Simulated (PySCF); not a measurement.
# C2H6Hg (dimethylmercury): levels of theory compared

Wanted: a comparison of 6 runs (B3LYP/def2-SVP, M06-2X/def2-SVP, M06-L/def2-SVP, r2SCAN/def2-SVP, revPBE/def2-SVP, CCSD(T)/def2-SVP) of C2H6Hg (dimethylmercury). 

The calculation is run with PySCF 2.14.0.

1 further run of the same task is left out (set aside as unsound or not needed).

## 1. Starting point

C2H6Hg: 9 atoms, total charge 0, spin state singlet. As SMILES, `[CH3][Hg][CH3]`. Geometry: relaxed at PBE0-D4/def2-TZVP.

Bond lengths: C1–Hg2 2.095 Å, Hg2–C3 2.095 Å, C1–H4 1.092 Å, C1–H5 1.092 Å, C1–H6 1.092 Å, C3–H7 1.092 Å, C3–H8 1.092 Å, C3–H9 1.092 Å. Some angles: C1–Hg2–C3 180.0°, Hg2–C1–H4 110.5°, Hg2–C1–H5 110.5°, Hg2–C1–H6 110.5°, Hg2–C3–H7 110.5°, Hg2–C3–H8 110.5°, Hg2–C3–H9 110.5°, H4–C1–H5 108.4°, H4–C1–H6 108.4°, H5–C1–H6 108.4°.

## 2. The energy at B3LYP/def2-SVP (core potential) (run 1)

job.py

```python
# dimethylmercury
from pyscf import gto, dft

system = gto.M(
    atom=[
    ('C', (-1.045830, 1.414420, -1.138450)),
    ('Hg', (0.000010, 0.000010, 0.000000)),
    ('C', (1.045840, -1.414420, 1.138460)),
    ('H', (-1.947040, 0.970830, -1.566580)),
    ('H', (-0.422980, 1.785030, -1.955110)),
    ('H', (-1.340990, 2.263000, -0.517950)),
    ('H', (0.592440, -2.402090, 1.032790)),
    ('H', (2.085790, -1.476060, 0.811450)),
    ('H', (1.032770, -1.140720, 2.195410)),
],
    max_memory=1860,
    verbose=3,
    basis='def2-svp',
    ecp={'Hg': 'def2-svp'},
)

mf = dft.RKS(system, xc='b3lyp')
mf.conv_tol = 1e-10
mf.grids.level = 5
mf.kernel()
if not mf.converged:
    mf = mf.newton().run(mf.mo_coeff, mf.mo_occ)

energy = mf.e_tot
print('E(%s) = %.9f' % ('B3LYP', energy))
```

Run with:

```console
$ OMP_NUM_THREADS=1 python job.py
```

The log of the run:

```text
converged SCF energy = -233.280811225297
E(B3LYP) = -233.280811225
```

Run time: 20 s. Hardware: 1 thread of Arm Neoverse V1, shared host; peak memory 0.45 GiB.

## 3. The energy at M06-2X/def2-SVP (core potential) (run 2)

calc.py

```python
from pyscf import gto, dft

mol = gto.M(
    atom='''
C     -1.045830     1.414420    -1.138450
Hg     0.000010     0.000010     0.000000
C      1.045840    -1.414420     1.138460
H     -1.947040     0.970830    -1.566580
H     -0.422980     1.785030    -1.955110
H     -1.340990     2.263000    -0.517950
H      0.592440    -2.402090     1.032790
H      2.085790    -1.476060     0.811450
H      1.032770    -1.140720     2.195410
''',
    spin=0,
    basis='def2-svp',
    verbose=3,
    max_memory=1860,
    ecp={'Hg': 'def2-svp'},
    charge=0,
)

ks = dft.RKS(mol)
ks.xc = 'm06-2x'
ks.conv_tol = 1e-10
ks.grids.level = 5
ks.kernel()
if not ks.converged:
    ks = ks.newton().run(ks.mo_coeff, ks.mo_occ)

energy = ks.e_tot
print('Final energy', energy)
```

Run with:

```console
$ OMP_NUM_THREADS=1 python calc.py
```

The log of the run:

```text
converged SCF energy = -233.051618008387
Final energy -233.0516180083868
```

It took 38 s on 1 thread of Arm Neoverse V1, shared host; peak memory 0.47 GiB.

Runs 3 to 5 aren't shown in full; the table further down has their settings and results.

## 4. The energy at CCSD(T)/def2-SVP (core potential) (run 6)

start.xyz

```xyz
9
C2H6Hg
C     -1.045830     1.414420    -1.138450
Hg     0.000010     0.000010     0.000000
C      1.045840    -1.414420     1.138460
H     -1.947040     0.970830    -1.566580
H     -0.422980     1.785030    -1.955110
H     -1.340990     2.263000    -0.517950
H      0.592440    -2.402090     1.032790
H      2.085790    -1.476060     0.811450
H      1.032770    -1.140720     2.195410
```

job.py

```python
from pyscf import gto, scf, cc

mol = gto.M(
    atom='start.xyz',
    charge=0,
    spin=0,
    basis='def2-svp',
    ecp={'Hg': 'def2-svp'},
    verbose=3,
    max_memory=1860,
)

mf = scf.RHF(mol)
mf.conv_tol = 1e-10
mf.kernel()
if not mf.converged:
    mf = mf.newton().run(mf.mo_coeff, mf.mo_occ)

mycc = cc.CCSD(mf, frozen=2)
mycc.kernel()
e_t = mycc.ccsd_t()
etot = mycc.e_tot + e_t
print(f'total energy: {etot:.8f} hartree')
```

Run with:

```console
$ OMP_NUM_THREADS=1 python job.py
```

The log of the run:

```text
converged SCF energy = -231.647614197921
E(CCSD) = -232.3418845825986  E_corr = -0.6942703846779964
CCSD(T) correction = -0.0186655829969875
total energy: -232.36055017 hartree
```

It took 84 s on 1 thread of Arm Neoverse V1, shared host; peak memory 0.63 GiB.

## 5. The series

```
run                              level  integration grid  frozen core orbitals  energy (Eh)  dipole moment (D) of the reference  HOMO energy (eV)  LUMO energy (eV)  wall time
  1    B3LYP/def2-SVP (core potential)                 5                     –  -233.280811                                0.00             -6.76             -0.03       20 s
  2   M06-2X/def2-SVP (core potential)                 5                     –  -233.051618                                0.00             -7.97              0.82       38 s
  3    M06-L/def2-SVP (core potential)                 5                     –  -233.301134                                0.00             -5.97              0.25       43 s
  4   r2SCAN/def2-SVP (core potential)                 5                     –  -233.235490                                0.00             -6.11             -0.05       43 s
  5   revPBE/def2-SVP (core potential)                 5                     –  -233.278566                                0.00             -5.85             -0.30       20 s
  6  CCSD(T)/def2-SVP (core potential)                 –                     2  -232.360550                                0.00             -9.44              2.72       84 s
```

## 6. Results

| quantity | value |
| --- | --- |
| run 6: total energy | -232.36055 Eh |
| run 6: dipole moment (Hartree–Fock density) | 0.00 D |
| run 6: HOMO energy (Hartree–Fock orbitals) | -9.44 eV |
| run 6: LUMO energy (Hartree–Fock orbitals) | 2.72 eV |
| run 6: HOMO–LUMO gap (Hartree–Fock orbitals) | 12.17 eV |
| run 6: correlation energy (2 core orbitals frozen) | -712.9 mEh |
| run 6: (T) correction | -18.67 mEh |
| run 6: T1 diagnostic | 0.013 |

In words: Over runs 1, 2, 3, 4, 5 the HOMO–LUMO gap runs from 5.55 eV (revPBE/def2-SVP) to 8.79 eV (M06-2X/def2-SVP). Totals of different functionals can't be ranked against each other. All runs together took 4.1 min, the longest 84 s.
